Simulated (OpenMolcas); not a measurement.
# Pr³⁺ in SrF2: CASSCF levels and susceptibility

Aim: the ligand-field states of Pr³⁺ in this surrounding, its lowest levels with spin-orbit coupling and its magnetic susceptibility.

Method: state-averaged CASSCF, spin-orbit coupling by RASSI with atomic mean-field integrals. Code: OpenMolcas 26.06.

1 further run of the same task is left out (set aside as unsound or not needed).

## 1. Starting point

```
Species                           : Pr³⁺ (praseodymium, Z = 59, 56 electrons)
Basis                             : ANO-RCC-VDZP [7s6p4d2f1g], 180 functions with the ligands
Scalar Hamiltonian                : DKH2, point nucleus
Inactive shells                   : 1s 2s 2p 3s 3p 3d 4s 4p 4d 5s 5p of the metal, and all ligand shells
Active space                      : 2 electrons in 7 orbitals (4f)
Some configurations of this space : 4f2
Orbitals                          : optimised for the highest spin of each parity, averaged over all roots
```

The outer shells:

4f2
```
4f [↑ ][↑ ][  ][  ][  ][  ][  ]
```

Pr³⁺ is taken with its 8 nearest fluoride ions at 2.51 Å, on the cation site of SrF2 (a = 5.796 Å). The rest of the host is ab initio model potentials to 7.6 Å and point charges beyond; the distance is set by hand, nothing relaxes, and no local charge compensation is placed. Ligand basis ANO-RCC-VDZP.

```xyz
21

Pr    0.0000    0.0000    0.0000
F     1.4491    1.4491    1.4491
F     1.4491    1.4491   -1.4491
F     1.4491   -1.4491    1.4491
F     1.4491   -1.4491   -1.4491
F    -1.4491    1.4491    1.4491
F    -1.4491    1.4491   -1.4491
F    -1.4491   -1.4491    1.4491
F    -1.4491   -1.4491   -1.4491
Sr    0.0000    2.8980   -2.8980
Sr    0.0000   -2.8980    2.8980
Sr    0.0000    2.8980    2.8980
Sr    0.0000   -2.8980   -2.8980
Sr    2.8980   -2.8980    0.0000
Sr   -2.8980    2.8980    0.0000
Sr    2.8980    0.0000   -2.8980
Sr   -2.8980    0.0000    2.8980
Sr    2.8980    0.0000    2.8980
Sr   -2.8980    0.0000   -2.8980
Sr    2.8980    2.8980    0.0000
Sr   -2.8980   -2.8980    0.0000
```

Each step is its own input file, run in one work folder so that later steps find the files of earlier ones. Labels, J, g values, rates, χT and fits are worked out afterwards by a script from the matrices that RASSI stores.

## 2. GATEWAY and SEWARD: basis and integrals

a.inp

```
&GATEWAY
Basis set
Pr.ANO-RCC-VDZP.
Pr1 0.0 0.0 0.0 Angstrom
End of basis
Basis set
F.ANO-RCC-VDZP.
L1 1.449149 1.449149 1.449149 Angstrom
L2 1.449149 1.449149 -1.449149 Angstrom
L3 1.449149 -1.449149 1.449149 Angstrom
L4 1.449149 -1.449149 -1.449149 Angstrom
End of basis
Basis set
Sr.EMB-AIMP.Pascual.0s.0s.ECP.SrF2.
PseudoCharge
* 21 symmetry-unique lattice sites within 7.6 angstrom
End of basis
Basis set
F.EMB-AIMP.Pascual.0s.0s.ECP.SrF2.
PseudoCharge
* 40 symmetry-unique lattice sites within 7.6 angstrom
End of basis
Symmetry
XYZ
AngMom=0.0 0.0 0.0
AMFI
RICD
XField
1348 Angstrom 0
* Evjen-weighted lattice charges
&SEWARD
```

Started as:

```bash
OMP_NUM_THREADS=1 MOLCAS_MEM=2457 MOLCAS_PROJECT=a pymolcas a.inp > a.log
```

The program printed:

```text
Basis set label: PR.ANO-RCC...7S6P4D2F1G.

      Electronic valence basis set:
      ------------------
      Associated Effective Charge  59.000000 au
      Associated Actual Charge     59.000000 au
      Nuclear Model: Point charge

      Shell  nPrim  nBasis  Cartesian Spherical Contaminant
         s      25       7        X
         p      22       6        X
         d      15       4                 X
         f      11       2                 X
         g       4       1                 X
                  Relativistic Douglas-Kroll-Hess integrals:
                    - DKH order of Hamiltonian: 2
                    - DKH order of Properties : 0
                  Atomic mean-field integrals
```

## 3. Reference wave functions, triplets, 21 roots

a.inp

```
&RASSCF
FileOrb=start.orb
Symmetry=1
Spin=3
nActEl=2 0 0
Inactive=35 32
Ras2=0 7
CIRoot=21 21 1
SDav=21
CIMx=300
Iter=150 100
PrWF=0.3
OrbListing=Nothing
MaxOrb=0
LevShft=1.0
>>> COPY $Project.JobIph JOB001
```

start.orb holds start orbitals that the driver prepared beforehand, or those of the step before.

The program printed (excerpt; [...] marks lines left out):

```text
[...]
      Number of active orbitals                  7
[...]
      Spin quantum number                      1.0
[...]
      Active orbitals                            0   7
[...]
      Number of CSFs                            21
      Number of root(s) required                21
[...]
      Convergence after 13 iterations
[...]
      Natural orbitals and occupation numbers for root  1
      sym 2:   0.001615  -0.000000   0.466168   0.532217   0.532217   0.001615   0.466168
      Natural orbitals and occupation numbers for root  2
      sym 2:   0.533304  -0.000000   0.001771   0.001771   0.464924   0.533304   0.464924
      Natural orbitals and occupation numbers for root  3
      sym 2:   0.475608  -0.000000   0.523806   0.475608   0.000586   0.523806   0.000586
::    RASSCF root number  1 Total energy: -10028.38374020
::    RASSCF root number  2 Total energy: -10028.38374020
::    RASSCF root number  3 Total energy: -10028.38374020
[...]
::    RASSCF root number 18 Total energy: -10028.35487061
::    RASSCF root number 19 Total energy: -10028.25645045
::    RASSCF root number 20 Total energy: -10028.25645045
::    RASSCF root number 21 Total energy: -10028.25645045
```

## 4. CASSCF: singlets, 28 roots

a.inp

```
&RASSCF
FileOrb=start.orb
Symmetry=1
Spin=1
nActEl=2 0 0
Inactive=35 32
Ras2=0 7
CIRoot=28 28 1
SDav=28
CIMx=300
Iter=150 100
PrWF=0.3
OrbListing=Nothing
MaxOrb=0
CIOnly
LevShft=1.0
>>> COPY $Project.JobIph JOB002
```

Started as:

```bash
OMP_NUM_THREADS=1 MOLCAS_MEM=2457 MOLCAS_PROJECT=a pymolcas a.inp > a.log
```

The program printed (excerpt; [...] marks lines left out):

```text
[...]
      Number of active orbitals                  7
[...]
      Spin quantum number                      0.0
[...]
      Active orbitals                            0   7
[...]
      Number of CSFs                            28
      Number of root(s) required                28
[...]
      Natural orbitals and occupation numbers for root  1
      sym 2:   0.199738  -0.000000   0.082139   0.387239   0.054037   1.051129   0.225718
      Natural orbitals and occupation numbers for root  2
      sym 2:   0.722547  -0.000000   0.141409   0.030421   0.883593   0.052046   0.169984
      Natural orbitals and occupation numbers for root  3
      sym 2:   0.789637   0.008463   0.247067   0.752440   0.006130   0.195881   0.000384
::    RASSCF root number  1 Total energy: -10028.35324436
::    RASSCF root number  2 Total energy: -10028.35324436
::    RASSCF root number  3 Total energy: -10028.35213143
[...]
::    RASSCF root number 25 Total energy: -10028.26567706
::    RASSCF root number 26 Total energy: -10028.26567706
::    RASSCF root number 27 Total energy: -10028.26513144
::    RASSCF root number 28 Total energy: -10028.10166602
```

CIOnly: the orbitals of an earlier block are kept, and only the CI is solved.

## 5. RASSI: spin-orbit coupling between the states

a.inp

```
&RASSI
NrOfJobIphs=2 21 27
1 2 3 4 5 6 7 8 9 10 11 12 13 14 15 16 17 18 19 20 21
1 2 3 4 5 6 7 8 9 10 11 12 13 14 15 16 17 18 19 20 21 22 23 24 25 26 27
IphNames
JOB001
JOB002
EJob
SpinOrbit
DIPRint=1.0
SOCoupling=1000.0
Subsets=2
Property=9
'ANGMOM' 1 'ANGMOM' 2 'ANGMOM' 3 'MLTPL  1' 1 'MLTPL  1' 2 'MLTPL  1' 3
'AMFI' 1 'AMFI' 2 'AMFI' 3
SOProperty=3
'ANGMOM' 1 'ANGMOM' 2 'ANGMOM' 3
```

The program printed (excerpt; [...] marks lines left out):

```text
SPIN-FREE ENERGIES:
  (Shifted by EMIN (a.u.) =     -10028.3837401960)
 SF State       Relative EMIN(au)   Rel lowest level(eV)    D:o, cm**(-1)
     1             0.0000000000        0.0000000000              0.0000
     2             0.0000000000        0.0000000000              0.0000
     3             0.0000000000        0.0000000000              0.0000
     4             0.0000145079        0.0003947803              3.1841
     5             0.0000145079        0.0003947803              3.1841
     6             0.0016910175        0.0460149294            371.1354
     7             0.0016910175        0.0460149294            371.1354
     8             0.0016910175        0.0460149294            371.1354
     9             0.0030415377        0.0827644573            667.5404
    10             0.0030415377        0.0827644573            667.5404
[...]
Eigenvalues of complex Hamiltonian:
   -----------------------------------
  (Shifted by EMIN (a.u.) =     -10028.3837401960)
 SO State       Relative EMIN(au)   Rel lowest level(eV)    D:o, cm**(-1)
     1            -0.0119601435        0.0000000001              0.0000
     2            -0.0119601435        0.0000000001              0.0000
     3            -0.0119601435        0.0000000000              0.0000
     4            -0.0106614354        0.0353396474            285.0335
     5            -0.0103692009        0.0432917531            349.1715
     6            -0.0103692009        0.0432917538            349.1715
     7            -0.0103692009        0.0432917532            349.1715
     8            -0.0100552526        0.0518347227            418.0752
     9            -0.0100552526        0.0518347229            418.0752
    10            -0.0011704971        0.2936012361           2368.0537
    11            -0.0011704971        0.2936012362           2368.0537
[...]
```

These steps took 35 s in all on 1 thread of Arm Neoverse V1, shared host.

Spin-free states, with their symmetry labels:

| state | degeneracy | E (cm-1) | free-ion L (%) |
| --- | --- | --- | --- |
| 3T1 | 3 | 0 | H (100) |
| 3E | 2 | 3 | H (100) |
| 3T1 | 3 | 371 | H (100) |
| 3T2 | 3 | 668 | H (99) |
| 3A2 | 1 | 5806 | F (100) |
| 3T2 | 3 | 6298 | F (99) |
| 3T1 | 3 | 6336 | F (100) |
| 1E | 2 | 6693 | G (100) |
| 1T2 | 3 | 6937 | G (100) |
| 1T1 | 3 | 7111 | G (100) |
| 1A1 | 1 | 7691 | G (100) |
| 1E | 2 | 20834 | D (100) |
| 1T2 | 3 | 21313 | D (98) |
| 1A2 | 1 | 25261 | I (100) |
| 1T2 | 3 | 25272 | I (100) |
| 1E | 2 | 25276 | I (100) |
| 1T2 | 3 | 25910 | I (98) |
| 1T1 | 3 | 25912 | I (100) |
| 1A1 | 1 | 26032 | I (100) |
| 3T1 | 3 | 27937 | P (100) |

With spin-orbit coupling:

```json
{"E (cm-1)": "0.0", "Degeneracy": "3", "Label": "T2", "2S+1": "3", "J": "4.01", "abs mJ (%)": "3 (58)"}
{"E (cm-1)": "285.0", "Degeneracy": "1", "Label": "A1", "2S+1": "3", "J": "4.01", "abs mJ (%)": "0 (58)"}
{"E (cm-1)": "349.2", "Degeneracy": "3", "Label": "T1", "2S+1": "3", "J": "4.02", "abs mJ (%)": "1 (57)"}
{"E (cm-1)": "418.1", "Degeneracy": "2", "Label": "E", "2S+1": "3", "J": "4.01", "abs mJ (%)": "2 (50)"}
{"E (cm-1)": "2368", "Degeneracy": "3", "Label": "T1", "2S+1": "3", "J": "4.99", "abs mJ (%)": "3 (49)"}
{"E (cm-1)": "2371", "Degeneracy": "2", "Label": "E", "2S+1": "3", "J": "4.99", "abs mJ (%)": "2 (50)"}
{"E (cm-1)": "2599", "Degeneracy": "3", "Label": "T1", "2S+1": "3", "J": "5.01", "abs mJ (%)": "5 (34)"}
{"E (cm-1)": "2639", "Degeneracy": "3", "Label": "T2", "2S+1": "3", "J": "5.00", "abs mJ (%)": "2 (33)"}
{"E (cm-1)": "4656", "Degeneracy": "3", "Label": "T2", "2S+1": "3", "J": "5.99", "abs mJ (%)": "5 (43)"}
{"E (cm-1)": "4685", "Degeneracy": "1", "Label": "A1", "2S+1": "3", "J": "6.00", "abs mJ (%)": "4 (87)"}
{"E (cm-1)": "4745", "Degeneracy": "3", "Label": "T1", "2S+1": "3", "J": "5.99", "abs mJ (%)": "4 (33)"}
{"E (cm-1)": "5012", "Degeneracy": "2", "Label": "E", "2S+1": "3", "J": "5.98", "abs mJ (%)": "0 (43)"}
{"E (cm-1)": "5114", "Degeneracy": "3", "Label": "T2", "2S+1": "3", "J": "5.96", "abs mJ (%)": "1 (42)"}
{"E (cm-1)": "5237", "Degeneracy": "1", "Label": "A2", "2S+1": "3", "J": "5.95", "abs mJ (%)": "2 (69)"}
{"E (cm-1)": "6961", "Degeneracy": "3", "Label": "T2", "2S+1": "3", "J": "2.13", "abs mJ (%)": "1 (65)"}
{"E (cm-1)": "7094", "Degeneracy": "2", "Label": "E", "2S+1": "3", "J": "2.03", "abs mJ (%)": "2 (50)"}
{"E (cm-1)": "8247", "Degeneracy": "3", "Label": "T2", "2S+1": "3", "J": "3.60", "abs mJ (%)": "3 (44)"}
{"E (cm-1)": "8353", "Degeneracy": "2", "Label": "E", "2S+1": "1", "J": "4.01", "abs mJ (%)": "2 (50)"}
{"E (cm-1)": "8472", "Degeneracy": "3", "Label": "T1", "2S+1": "3", "J": "3.54", "abs mJ (%)": "1 (41)"}
{"E (cm-1)": "8505", "Degeneracy": "3", "Label": "T2", "2S+1": "3", "J": "3.48", "abs mJ (%)": "3 (39)"}
{"E (cm-1)": "8537", "Degeneracy": "1", "Label": "A2", "2S+1": "3", "J": "3.09", "abs mJ (%)": "2 (99)"}
{"E (cm-1)": "8595", "Degeneracy": "3", "Label": "T1", "2S+1": "3", "J": "3.54", "abs mJ (%)": "1 (42)"}
{"E (cm-1)": "8761", "Degeneracy": "1", "Label": "A1", "2S+1": "3", "J": "4.00", "abs mJ (%)": "0 (58)"}
{"E (cm-1)": "11378", "Degeneracy": "2", "Label": "E", "2S+1": "3", "J": "4.01", "abs mJ (%)": "2 (50)"}
```

Powder χT (cm³ K/mol): 1.00 at 2 K, 1.01 at 5 K, 1.02 at 10 K, 1.04 at 20 K, 1.10 at 50 K, 1.20 at 100 K, 1.30 at 150 K, 1.38 at 200 K, 1.44 at 250 K, 1.48 at 300 K.

The orbitals of the open shell are 99 to 100 % metal; the Mulliken charge of the metal is +2.35 e.

Stevens parameters of the J = 4 multiplet, 418 cm⁻¹ wide (cm⁻¹): B40 = 1.259e-01, B44 = 6.334e-01, B60 = 1.742e-03, B64 = -3.674e-02.

## 6. Outcome

| quantity | value |
| --- | --- |
| method | CASSCF |
| spin-free ground state | 3T1, 3-fold in its orbital part |
| first state of the same spin within the active space | 3E at 3.18 cm⁻¹ |
| lowest level | 3-fold T2 |
| next level | 285.0 cm⁻¹ |
| χT at 300 K | 1.48 cm³ K/mol |
| effective moment at 300 K | 3.45 μB |

What this shows: The spin-free ground state (3T1) comes to 100 % from free-ion H terms and keeps the highest spin of the shell. The singlets rest on orbitals optimised for another spin in at least one step, which raises them against the optimised states. Not all states of the active space went into the spin-orbit step. 
